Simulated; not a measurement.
A first try at a comparison of dispersion corrections of C₂H₅NSi, SMILES C[SiH2]C#N, using the Python package of the program (0.2.0).

Script `c2h5nsi.py`:
```python
# -*- coding: utf-8 -*-
"""Dispersion corrections for C2H5NSi."""

import dft as az

BASIS_SET = "def2-SVP"

GEOMETRY = """
C    -0.64850    0.87780   -0.47320
Si   -0.11490   -0.55960    0.46520
C     1.66050   -0.93950    0.10510
N     2.88440   -1.15890   -0.10690
H    -0.59750    0.75540   -1.58070
H    -0.11820    1.82980   -0.22540
H    -1.72260    1.13540   -0.26780
H    -0.93440   -1.70140    0.10710
"""


def main():
    system = az.Crystal.molecule()
    for line in GEOMETRY.strip().splitlines():
        symbol, *xyz = line.split()
        system = system.atom(symbol, [float(v) for v in xyz])

    job = system.calculation().basis(gaussian=BASIS_SET)
    for name in ["pbe0", "revpbe"]:
        for correction in ("d3bj", "d4"):
            summary = job.functional(name, dispersion=correction).run(threads=1).report
            print(f"{name:8s} {correction:5s} total {summary['free_energy_ev']:.5f} eV, of which dispersion {1000 * summary['dispersion']['energy']['ev']:.2f} meV")


if __name__ == "__main__":
    main()
```

Running `python c2h5nsi.py` prints:
```text
pbe0     d3bj  total -11491.86873 eV, of which dispersion -142.48 meV
pbe0     d4    total -11491.85294 eV, of which dispersion -126.70 meV
revpbe   d3bj  total -11497.49813 eV, of which dispersion -405.29 meV
revpbe   d4    total -11497.55560 eV, of which dispersion -462.75 meV
```

The script ran to its end, but the result can't be trusted. Why?

The fault: an atom is missing. The change:

```diff
--- before
+++ after
@@ -16,2 +16,3 @@
 H    -0.93440   -1.70140    0.10710
+H    -0.32040   -0.28530    1.95950
 """
```

The mended script runs so:

```console
$ python c2h5nsi.py
pbe0     d3bj  total -11509.40698 eV, of which dispersion -150.17 meV
pbe0     d4    total -11509.38802 eV, of which dispersion -131.21 meV
revpbe   d3bj  total -11515.02411 eV, of which dispersion -427.66 meV
revpbe   d4    total -11515.07766 eV, of which dispersion -481.21 meV
```

Total energies depend on the basis set; only differences at equal settings carry meaning. The geometry is a force-field or estimated start, not a minimum of this method, and the basis set is short of its limit. D4 holds the three-body term, and d3bj doesn't. It ran for 7.2 s on 1 thread of Arm Neoverse V2, on a shared host, peak memory 0.21 GiB.

(A comment or docstring line of the script was reworded after the run, the code is as it ran; lines on the test bed's own set-up are left out of the output.)
